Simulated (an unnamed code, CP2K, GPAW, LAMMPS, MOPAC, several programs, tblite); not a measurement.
# CdS: cheap methods against density-functional theory, part 2 of 2

Aim: run CdS through methods of unlike cost and see what each gets.

Several programs; a static lattice, no spin polarisation. The steps go on from the part before.

### 6 PBE/SZV (small basis, CP2K 2026.2)

The input, run.inp:

```
&GLOBAL
 PROJECT run
 RUN_TYPE ENERGY_FORCE
 PRINT_LEVEL LOW
&END GLOBAL
&FORCE_EVAL
 METHOD QS
 STRESS_TENSOR ANALYTICAL
 &DFT
  BASIS_SET_FILE_NAME BASIS_MOLOPT
  POTENTIAL_FILE_NAME GTH_POTENTIALS
  &QS
   EXTRAPOLATION USE_GUESS
  &END QS
  &MGRID
   CUTOFF 280
   REL_CUTOFF 50
  &END MGRID
  &XC
   &XC_FUNCTIONAL PBE
   &END XC_FUNCTIONAL
  &END XC
  &KPOINTS
   SCHEME MONKHORST-PACK 5 5 5
   SYMMETRY F
   FULL_GRID F
  &END KPOINTS
  &SCF
   ADDED_MOS 8
   EPS_SCF 1e-6
   MAX_SCF 80
   &DIAGONALIZATION
   &END DIAGONALIZATION
   &MIXING
    METHOD BROYDEN_MIXING
    ALPHA 0.3
   &END MIXING
   &SMEAR
    METHOD FERMI_DIRAC
    ELECTRONIC_TEMPERATURE [K] 232
   &END SMEAR
   &PRINT
    &ITERATION_INFO
    &END ITERATION_INFO
   &END PRINT
  &END SCF
  &PRINT
   &BAND_STRUCTURE
    FILE_NAME bands.bs
    ADDED_MOS 6
    &KPOINT_SET
     UNITS B_VECTOR
     SPECIAL_POINT 0.00000000 0.00000000 0.00000000
     NPOINTS 0
    &END KPOINT_SET
    &KPOINT_SET
     UNITS B_VECTOR
     SPECIAL_POINT -0.50000000 -0.50000000 0.00000000
     NPOINTS 0
    &END KPOINT_SET
    &KPOINT_SET
     UNITS B_VECTOR
     SPECIAL_POINT -0.37500000 -0.37500000 0.25000000
     NPOINTS 0
    &END KPOINT_SET
    &KPOINT_SET
     UNITS B_VECTOR
     SPECIAL_POINT -0.37500000 0.00000000 0.37500000
     NPOINTS 0
    &END KPOINT_SET
    &KPOINT_SET
     UNITS B_VECTOR
     SPECIAL_POINT 0.00000000 0.00000000 0.50000000
     NPOINTS 0
    &END KPOINT_SET
    &KPOINT_SET
     UNITS B_VECTOR
     SPECIAL_POINT -0.50000000 -0.25000000 0.25000000
     NPOINTS 0
    &END KPOINT_SET
    &KPOINT_SET
     UNITS B_VECTOR
     SPECIAL_POINT 0.25000000 0.00000000 0.00000000
     NPOINTS 0
    &END KPOINT_SET
    &KPOINT_SET
     UNITS B_VECTOR
     SPECIAL_POINT 0.00000000 0.25000000 0.00000000
     NPOINTS 0
    &END KPOINT_SET
    &KPOINT_SET
     UNITS B_VECTOR
     SPECIAL_POINT 0.00000000 0.00000000 0.25000000
     NPOINTS 0
    &END KPOINT_SET
    &KPOINT_SET
     UNITS B_VECTOR
     SPECIAL_POINT 0.25000000 0.25000000 0.00000000
     NPOINTS 0
    &END KPOINT_SET
    &KPOINT_SET
     UNITS B_VECTOR
     SPECIAL_POINT 0.25000000 0.00000000 0.25000000
     NPOINTS 0
    &END KPOINT_SET
    &KPOINT_SET
     UNITS B_VECTOR
     SPECIAL_POINT 0.00000000 0.25000000 0.25000000
     NPOINTS 0
    &END KPOINT_SET
    &KPOINT_SET
     UNITS B_VECTOR
     SPECIAL_POINT 0.25000000 0.25000000 0.25000000
     NPOINTS 0
    &END KPOINT_SET
   &END BAND_STRUCTURE
  &END PRINT
 &END DFT
 &SUBSYS
  &CELL
   A 4.15667749 0.00000000 0.00000000
   B 2.07833875 3.59978830 0.00000000
   C 2.07833875 1.19992943 3.39391296
  &END CELL
  &COORD
   SCALED
   Cd -0.00000000 0.00000000 0.00000000
   S 0.25000000 0.25000000 0.25000000
  &END COORD
  &KIND Cd
   BASIS_SET SZV-MOLOPT-SR-GTH
   POTENTIAL GTH-PBE
  &END KIND
  &KIND S
   BASIS_SET SZV-MOLOPT-SR-GTH
   POTENTIAL GTH-PBE
  &END KIND
 &END SUBSYS
 &PRINT
  &STRESS_TENSOR
  &END STRESS_TENSOR
  &FORCES
  &END FORCES
 &END PRINT
&END FORCE_EVAL
```

Run with:

```bash
$ cp2k.psmp -i run.inp
```

The program printed, shortened:

```text
[...]
 CP2K| version string:                                       CP2K version 2026.2
[...]
                             - Atoms:                                          2
[...]
                             - Spherical basis functions:                     13
[...]
 Number of electrons:                                                         18
[...]
     1 NoMix/Diag. 0.30E+00     0.86187696       -56.1315484133 -5.61E+01
[...]
    10 Broy./Diag. 0.30E+00     0.00000005       -56.2636145515 -1.59E-06
  *** SCF run converged in    10 steps ***
[...]
  Overlap energy of the core charge distribution:               0.00000000021738
  Self energy of the core charge distribution:                -98.03709906323351
  Core Hamiltonian energy:                                     29.98202528258413
  Hartree energy:                                              20.74847437800292
  Exchange-correlation energy:                                 -8.95701514910224
  Electronic entropic energy:                                  -0.00000000000060
  Fermi energy:                                                 0.16328361887038
  Total energy:                                               -56.26361455153191
  Total energy (extrapolated to T->0):                        -56.26361455153161
[...]
 ENERGY| Total FORCE_EVAL ( QS ) energy [hartree]            -56.263612015492143
 FORCES| Atomic forces [hartree/bohr]
 FORCES|   Atom     x               y               z               |f|
 FORCES|      1  2.59912879E-10 -1.86293506E-07 -1.40686217E-07   2.33447959E-07
 FORCES|      2 -4.49481412E-10  1.86183381E-07  1.40608365E-07   2.33313449E-07
 FORCES| Sum    -1.89568532E-10 -1.10125140E-10 -7.78525901E-11
 FORCES| Total atomic force                                       2.32647374E-10
 STRESS| Analytical stress tensor [bar]
 STRESS|                        x                   y                   z
 STRESS|      x       -1.20025068987E+03   3.11718202242E-01   2.20418068991E-01
 STRESS|      y        3.11718202242E-01  -1.19328761914E+03   3.79212166332E+00
 STRESS|      z        2.20418068991E-01   3.79212166332E+00  -1.19596648368E+03
 STRESS| 1/3 Trace                                            -1.19650159756E+03
 STRESS| Determinant                                          -1.71289873046E+09
[...]
```

Gap 0.85 eV; pressure -0.1 GPa.

### 7 coarse PBE (low cutoff and mesh, the unnamed code)

The input, input.yaml:

```yaml
crystal:
  lattice:
    - [0.0, 2.9392148419, 2.9392148419]
    - [2.9392148419, 0.0, 2.9392148419]
    - [2.9392148419, 2.9392148419, 0.0]
  atoms:
    - { symbol: Cd, position: [0.0, 0.0, 0.0] }
    - { symbol: S, position: [0.25, 0.25, 0.25] }
kpoints:
  mp_grid: { grid: [4, 4, 4] }
  band_path:
    path:
      - [0.0, 0.0, 0.0]
      - [-0.5, -0.5, 0.0]
      - [-0.375, -0.375, 0.25]
      - [-0.375, 0.0, 0.375]
      - [0.0, 0.0, 0.5]
      - [-0.5, -0.25, 0.25]
    npoints: 1
hamiltonian:
  xc: pbe
scf:
  occupations: { method: fermi_dirac, width: 0.02 }
  n_extra_bands: 4
output:
  forces: true
  stress: true
  eigenvalues: true
basis:
  ecutwfc: 260
```

Run with:

```bash
$ dft run input.yaml --threads 2 --pin off --max-ram 2764MiB --backend cpu --events-out ev --progress --plain --runs-dir out
```

The program printed, shortened:

```text
Warning: basis.ecutwfc = 260 eV is below the records' recommended 420 eV, and the density's cutoff is lower with it unless basis.ecutrho_ratio is high enough to keep the records' density cutoff: compare with a run at a higher cutoff
Warning: RAYON_NUM_THREADS=2 ignored (pool sized by the plan → 2); use --threads N
scf.n_extra_bands = 4 over 13 filled bands (N_el = 26.0): the run solves 17 bands
[...]
Pseudopotentials: kind: paw
Pseudopotential: Cd, paw, valence charge 20, recommended cutoff 420 eV (normal), Cd.paw
Pseudopotential: S, paw, valence charge 6, recommended cutoff 420 eV (normal), S.paw
Functional definition: PBE
[...]
Crystal: 2 atoms, lattice volume = 50.784 Å³
Basis set: ecut = 260 eV, 531 PW (Γ), exchange–correlation on 48×48×48 points (8 copies of the dense FFT grid, shifted against one another)
Bands: 17, of which v1, the nominal top of the filled ones, is band 13 counted from 1 (12 counted from 0)
Symmetry: 24 space group operations
Space group: F-43m (ITA 216), of the structure as read, at distance tolerance 3.7e-5 Å
k-points: 8 of 64 (time reversal used)
[...]
SCF iter   1: F=—  HF=-9156.790059 eV  |F-HF|=—  |Δ(HF+E_count)|=         —  Δρ=1.79e-2  dr2=5.86e-2  ethr=1.77e-3  ⟨swp⟩=5.6  Hψ=659  notcnv=0
[...]
SCF iter   7: F=-9156.761619 eV  HF=-9156.761619 eV  |F-HF|=4.91e-10  |Δ(HF+E_count)|=   7.06e-8  Δρ=1.89e-6  dr2=1.07e-9  ethr=3.85e-10  ⟨swp⟩=5.0  Hψ=586  notcnv=0
[...]
NSCF: frozen V_eff on 6 k-points
SCF converged after 7 iterations
Free energy (F): -9156.761619 eV
[...]
E sigma→0 (E₀):  -9156.761619 eV
Fermi energy:    7.149023 eV
[...]
--- Forces (eV/Å), atoms counted from 1 ---
  atom   1  Cd     0.00000000     0.00000000    -0.00000000
  atom   2  S     -0.00000000     0.00000000    -0.00000000
[...]
--- Stress (GPa, compression-positive) ---
        1.612373      -0.000000      -0.000000
       -0.000000       1.612373       0.000000
       -0.000000       0.000000       1.612373
  P = ⅓ Tr σ = 1.6124 GPa (16.124 kbar)
--- Band table (eV; the first three rows and the last of 8) ---
  k-point 0: bands = ["-95.1691", "-56.1465", "-56.1465", "-56.1465", "-5.6072", "-1.2346", "-1.2346", "-1.2346", "-0.7965", "-0.7965", "6.5797", "6.5797", "6.5797", "7.6963", "13.1554", "13.1554", "13.1554"]
[...]
```

Wall time 0.55 s (2 threads of Arm Neoverse V2, shared host); peak memory 0.26 GiB.

Gap 1.12 eV; pressure 1.6 GPa.

Further single points at scaled volumes (the reference cell, shape and fractional coordinates held; logs not shown):

| volume (Å³/atom) | energy (meV/atom, from the lowest) |
| --- | --- |
| 23.36 | 63.6 |
| 24.38 | 49.7 |
| 25.39 | 21.0 |
| 26.41 | 0.0 |
| 27.42 | 15.8 |
| 28.44 | 45.9 |

No fit is made from these points.

### 8 GLLB-SC (model potential, GPAW 26.7.0)

GLLB-SC adds a derivative discontinuity to the Kohn-Sham gap; it has no energy to relax with.

The input, run.py:

```python
import json
from ase import Atoms
from gpaw import GPAW, PW, FermiDirac

atoms = Atoms(['Cd', 'S'],
              cell=[[-0.0, 2.939215, 2.939215], [2.939215, 0.0, 2.939215], [2.939215, 2.939215, 0.0]],
              scaled_positions=[[-0.0, 0.0, 0.0], [0.25, 0.25, 0.25]],
              pbc=True)
calc = GPAW(mode=PW(400), xc='GLLBSC', kpts={'size': (6, 6, 6), 'gamma': True},
            occupations=FermiDirac(0.02), maxiter=100, legacy_gpaw=True, txt='gpaw.txt')
atoms.calc = calc
res = {'energy': atoms.get_potential_energy(force_consistent=True)}
res['electrons'] = calc.get_number_of_electrons()
res['k'] = calc.get_ibz_k_points().tolist()
res['levels'] = [calc.get_eigenvalues(kpt=i).tolist() for i in range(len(res['k']))]
points = [[0.0, 0.0, 0.0], [-0.5, -0.5, 0.0], [-0.375, -0.375, 0.25], [-0.375, 0.0, 0.375], [0.0, 0.0, 0.5], [-0.5, -0.25, 0.25]]
bands = calc.fixed_density(kpts=points, symmetry='off', nbands=round(res['electrons']) // 2 + 6, convergence={'bands': -2}, txt='bands.txt')
res['points'] = [bands.get_eigenvalues(kpt=i).tolist() for i in range(len(points))]
homo, lumo = bands.get_homo_lumo()
potential = calc.hamiltonian.xc.response.calculate_discontinuity_potential(homo, lumo)
res['discontinuity'] = bands.hamiltonian.xc.response.calculate_discontinuity(potential)
json.dump(res, open('results.json', 'w'))
print('free energy (eV):', round(res['energy'], 5))
```

Run with:

```bash
$ python run.py
```

The program printed, shortened:

```text
[...]
  mode: {ecut: 400.0,
[...]
    cutoffs:
[...]
  Cutoff energy: 400.000 eV
[...]
  Total Charge: 0.000000
[...]
Number of atoms: 2
[...]
Number of bands in calculation: 13
Number of valence electrons: 18
[...]
iter:   1    -7.723570
[...]
iter:  15    -6.722429c  -7.97c -4.34c
Converged after 15 iterations.
Dipole moment: (-2.512281, -2.512281, -2.512281) |e|*Ang
Energy contributions relative to reference atoms: (reference = -162941.757266)
Kinetic:        +47.472810
Potential:      -43.549899
External:        +0.000000
XC:             -11.010316
Entropy (-ST):   -0.000000
Local:           +0.364976
SIC:             +0.000000
--------------------------
Free energy:     -6.722429
Extrapolated:    -6.722429
GLLBSC response reference energy: 1.81435 eV (from HOMO)
[...]
 Kpt  Band  Eigenvalues  Occupancy
  0     7      1.81494    2.00000
  0     8      1.81494    2.00000
  0     9      3.40397    0.00000
  0    10      8.66059    0.00000
  1     7      1.32890    2.00000
  1     8      1.32890    2.00000
  1     9      4.90108    0.00000
  1    10      7.65728    0.00000
Fermi level: 3.03758
Gap: 1.589 eV
Transition (v -> c):
  (s=0, k=0, n=8, [0.00, 0.00, 0.00]) -> (s=0, k=0, n=9, [0.00, 0.00, 0.00])
No difference between direct/indirect transitions
free energy (eV): -6.72243
```

Kohn-Sham gap 1.59 eV; with the derivative discontinuity of 0.71 eV the gap is 2.30 eV.

### 9 r2SCAN (plane waves, the unnamed code)

input.yaml: that of step 7 with these lines changed.

```diff
@@ -9,3 +9,3 @@
 kpoints:
-  mp_grid: { grid: [4, 4, 4] }
+  mp_grid: { grid: [8, 8, 8] }
   band_path:
@@ -20,5 +20,5 @@
 hamiltonian:
-  xc: pbe
+  xc: r2scan
 scf:
-  occupations: { method: fermi_dirac, width: 0.02 }
+  occupations: { method: fixed }
   n_extra_bands: 4
@@ -28,3 +28 @@
   eigenvalues: true
-basis:
-  ecutwfc: 260
```

Run with:

```bash
$ dft run input.yaml --threads 2 --pin off --max-ram 2764MiB --backend cpu --events-out ev --progress --plain --runs-dir out
```

The program printed:

```text
Warning: RAYON_NUM_THREADS=2 ignored (pool sized by the plan → 2); use --threads N
scf.n_extra_bands = 4 over 13 filled bands (N_el = 26.0): the run solves 17 bands
Engine: dft, aarch64-unknown-linux-gnu
[... 1 set-up line as earlier in the session ...]
Pseudopotential: Cd, paw, valence charge 20, recommended cutoff 500 eV (meta_gga), Cd.paw
Pseudopotential: S, paw, valence charge 6, recommended cutoff 500 eV (meta_gga), S.paw
Functional definition: r2SCAN
  parameter k0 = 0.174
  parameter k1 = 0.065
  parameter a1 = 4.9479
  exchange = r2scan_x(k0 = k0, k1 = k1, a1 = a1)
  correlation = r2scan_c
Crystal: 2 atoms, lattice volume = 50.784 Å³
Basis set: ecut = 500 eV, 1243 PW (Γ), exchange–correlation on 128×128×128 points (64 copies of the dense FFT grid, shifted against one another)
Bands: 17, of which v1, the nominal top of the filled ones, is band 13 counted from 1 (12 counted from 0)
[... 2 set-up lines as earlier in the session ...]
k-points: 29 of 512 (time reversal used)
Non-local potential: Cd, projectors of the file, l = 0: 3, l = 1: 2, l = 2: 2, l = 3: 1
Non-local potential: S, projectors of the file, l = 0: 2, l = 1: 2, l = 2: 2
PAW form: soft (Blöchl's): semilocal exchange-correlation on the pseudo side does not see the compensation charge
PAW frozen core: Cd, regenerated for the run's functional (the file was generated under x = pbe(κ = 0.804, μ = 0.2195149727645171), c = pbe(β = 0.06672455060314922))
PAW frozen core: S, regenerated for the run's functional (the file was generated under x = pbe(κ = 0.804, μ = 0.2195149727645171), c = pbe(β = 0.06672455060314922))
PAW one-centre angular grid: Cd, 590 points (default); XC on 160 Gauss nodes
PAW one-centre angular grid: S, 302 points (default); XC on 160 Gauss nodes
Initial density: superposition of atomic densities (neutral atoms: chi_scale 0, normalization atom), corrected by the library's trained network
Initial wavefunctions: pseudopotential atomic-orbital guess
Functional: x = r2scan, c = r2scan; τ floored in thin density (d = 2e-4 eV/Å³)
SCF iter   1: F=—  HF=-9175.598906 eV  |F-HF|=—  |Δ(HF+E_count)|=         —  Δρ=5.95e-3  dr2=9.54e-3  dr2_τ=1.59e-2  ethr=1.77e-3  ⟨swp⟩=4.9  Hψ=2142  notcnv=0  defer=53
preconditioner: auto → none  [insulator: Δε(μ)=1.518 eV  Ē_g=12.993 eV  n_scr=14 (ndim 8)  ℏωp=22.1 eV  f_vac=0.140  ε∞_Penn≈3.9]
SCF iter   2: F=—  HF=-9175.609477 eV  |F-HF|=—  |Δ(HF+E_count)|=   1.06e-2  Δρ=3.06e-3  dr2=2.03e-3  dr2_τ=4.36e-4  ethr=3.67e-5  ⟨swp⟩=3.3  Hψ=1106  notcnv=0  defer=57
SCF iter   3: F=—  HF=-9175.610168 eV  |F-HF|=—  |Δ(HF+E_count)|=   6.91e-4  Δρ=1.31e-3  dr2=4.56e-4  dr2_τ=4.95e-5  ethr=7.79e-6  ⟨swp⟩=2.3  Hψ=774  notcnv=0  defer=55
SCF iter   4: F=—  HF=-9175.610288 eV  |F-HF|=—  |Δ(HF+E_count)|=   1.20e-4  Δρ=5.97e-5  dr2=7.93e-7  dr2_τ=1.55e-7  ethr=1.75e-6  ⟨swp⟩=3.0  Hψ=931  notcnv=0  defer=55
SCF iter   5: F=—  HF=-9175.610285 eV  |F-HF|=—  |Δ(HF+E_count)|=   3.24e-6  Δρ=1.36e-5  dr2=4.50e-8  dr2_τ=1.39e-8  ethr=3.05e-9  ⟨swp⟩=2.0  Hψ=754  notcnv=0  defer=2
SCF iter   6: F=-9175.610285 eV  HF=-9175.610285 eV  |F-HF|=3.66e-10  |Δ(HF+E_count)|=   7.09e-8  Δρ=7.17e-7  dr2=1.68e-10  dr2_τ=4.93e-11  ethr=1.73e-10  ⟨swp⟩=4.1  Hψ=2280  notcnv=0
SCF 1 converged in 6 iterations: F = -9175.610285 eV  dr2 = 1.68e-10
NSCF: frozen V_eff on 6 k-points
SCF converged after 6 iterations
Free energy (F): -9175.610285 eV
Harris-Foulkes:  -9175.610285 eV  (|F-HF|=3.66e-10)
Internal energy: -9175.610285 eV  (E = F + TS)
E sigma→0 (E₀):  -9175.610285 eV
Fermi energy:    6.317208 eV
--- Per-component energies (eV) ---
  E_band       = -540.964704
  E_kinetic    = 611.702728
  E_local      = -4049.102694  (includes V_loc(G=0)·N_el)
  E_nonlocal   = 63.148199
  E_hartree    = 1859.188182
  E_xc         = -259.875871
  E_vxc        = -340.098979  (∫ρ·V_xc dr)
  E_paw        = -4715.919637  (= ΣΔE_a)
  E_vpaw       = -566.716750  (= ΣTr[D̂ρ^β])
  E_aug_tail   = 0.000007  (compensation charges beyond the density's cutoff)
  E_vtau       = 21.726511  (kinetic-family band-sum trace: ∫τ·v_τ [+ j·A + Jᵃ·Aᵃ] dr)
  E_ewald      = -2684.076661
  E_core_change = -0.674537  (= ΣΔE_core)
  E_smearing   = -0.000000  (= −TS)
  E_closure    = 0.000000  (closes the sum)
  Σ components = -9175.610285   (vs F -9175.610285, Δ=0.00e0)
--- Forces (eV/Å), atoms counted from 1 ---
  atom   1  Cd     0.00000000    -0.00000000     0.00000000
  atom   2  S     -0.00000000     0.00000000    -0.00000000
  max |Σ_I F_I| component: 8.33e-17 eV/Å
--- Stress (GPa, compression-positive) ---
       -0.018049      -0.000000      -0.000000
        0.000000      -0.018049       0.000000
       -0.000000       0.000000      -0.018049
  P = ⅓ Tr σ = -0.0180 GPa (-0.180 kbar)
--- Band table (eV; the first three rows and the last of 29) ---
  k-point 0: bands = ["-97.7192", "-57.8823", "-57.8823", "-57.8823", "-6.4012", "-1.5978", "-1.5978", "-1.5978", "-1.1261", "-1.1261", "6.3172", "6.3172", "6.3172", "7.8597", "13.3861", "13.3861", "13.3861"]
  k-point 1: bands = ["-97.7193", "-57.8824", "-57.8823", "-57.8823", "-6.3416", "-1.5759", "-1.5759", "-1.5405", "-1.1269", "-1.1269", "5.3568", "6.1995", "6.1995", "8.6523", "13.0821", "13.5839", "13.5839"]
  k-point 2: bands = ["-97.7193", "-57.8826", "-57.8823", "-57.8823", "-6.1971", "-1.5280", "-1.5280", "-1.3423", "-1.1216", "-1.1216", "3.8893", "5.9330", "5.9330", "9.4966", "13.0149", "13.8731", "13.8731"]
  k-point 28: bands = ["-97.7192", "-57.8827", "-57.8826", "-57.8825", "-5.8687", "-1.3638", "-1.3487", "-1.1640", "-1.1172", "-0.5196", "2.5297", "4.1199", "4.1556", "12.0437", "12.1739", "14.0635", "14.7342"]
```

Run time: 3.5 s. Hardware: 2 threads of Arm Neoverse V2, shared host; peak memory 0.45 GiB.

Gap 1.54 eV; pressure 0.0 GPa.

An earlier relaxation at this level, not shown, gives 25.39 Å³ an atom.

Further single points at scaled volumes (its own cell, shape and fractional coordinates held; logs not shown):

| volume (Å³/atom) | energy (meV/atom, from the lowest) |
| --- | --- |
| 23.87 | 19.2 |
| 24.63 | 4.5 |
| 25.39 | 0.0 |
| 26.15 | 4.1 |
| 26.92 | 15.6 |

A third-order Birch-Murnaghan fit gives V₀ = 25.39 Å³ an atom and B₀ = 61 GPa, with shape and fractional coordinates held.

### 10 All methods side by side

Run the same way but not shown above: PM6, PM7, GFN2-xTB (tblite), PBE/single-zeta, PBE.

Gap and time are those of the single point on the reference cell; the volume comes from each method's relaxation, or else from its energy curve; the modulus is at fixed shape. Times are rough (shared host). GLLB-SC's gap includes its derivative discontinuity.

| method | kind | gap (eV) | volume (Å³/atom) | B₀ (GPa) | atoms computed | CPU time |
| --- | --- | --- | --- | --- | --- | --- |
| CdTeZnSeHgS0.sw | force field | – | 24.83 | 61 | 2 | – |
| PM6 | semi-empirical | 2.64 | – | – | 64 | – |
| PM7 | semi-empirical | 6.52 | 25.70 | 120 | 64 | – |
| GFN1-xTB (tblite) | tight binding | 0.00 | 27.24 | 42 | 64 | – |
| GFN2-xTB (tblite) | tight binding | 0.34 | 27.81 | 22 | 64 | – |
| PBE/DZVP | small basis | 1.06 | – | – | 2 | – |
| PBE/single-zeta | small basis | 1.11 | – | – | 2 | – |
| PBE/SZV | small basis | 0.85 | – | – | 2 | – |
| coarse PBE | low cutoff and mesh | 1.12 | – | – | 2 | 0.86 s |
| GLLB-SC | model potential | 2.30 | – | – | 2 | – |
| PBE | plane waves | 1.10 | 26.02 | 53 | 2 | 2.6 s |
| r2SCAN | plane waves | 1.54 | 25.39 | 61 | 2 | 6.6 s |

### 11 Outcome

This closing draws on all 2 parts.

```
                                               quantity                                                            value
                                                 r2SCAN                            gap 1.54 eV, 25.39 Å³/atom, B₀ 61 GPa
         gap: nearest and farthest of the other methods  PBE/single-zeta, coarse PBE (about 0.43 eV off); PM7 (+4.98 eV)
      volume: nearest and farthest of the other methods                         PM7 (+1.2 %), GFN2-xTB (tblite) (+9.5 %)
bulk modulus: nearest and farthest of the other methods                              CdTeZnSeHgS0.sw (+1 %), PM7 (+98 %)
```

**Reading.** For the gap (full PBE left aside), PBE/single-zeta, coarse PBE tie for nearest to r2SCAN; PM7 is farthest. For the volume, of the 4 methods compared (full PBE left aside), PM7 comes nearest to r2SCAN and GFN2-xTB (tblite) is farthest. Among the 4 methods compared for the bulk modulus (full PBE left aside), CdTeZnSeHgS0.sw is nearest to r2SCAN and PM7 farthest. Classical potentials are fitted to lattice constants of common crystals, so a close volume there is built in, not predicted. A minimal basis or a coarse cutoff and mesh shifts results by its own error, so closeness to r2SCAN can be chance. Cluster runs see only the k-points that fold onto the zone centre, so their gaps can miss the band edges. GLLB-SC is compared with its derivative discontinuity added. No volume is given for PM6, PBE/DZVP, PBE/single-zeta, PBE/SZV, coarse PBE, which can hide a larger miss. GFN1-xTB (tblite) disagrees with r2SCAN even on whether there is a gap. r2SCAN is a yardstick, not the truth: it usually gives gaps below the measured ones.
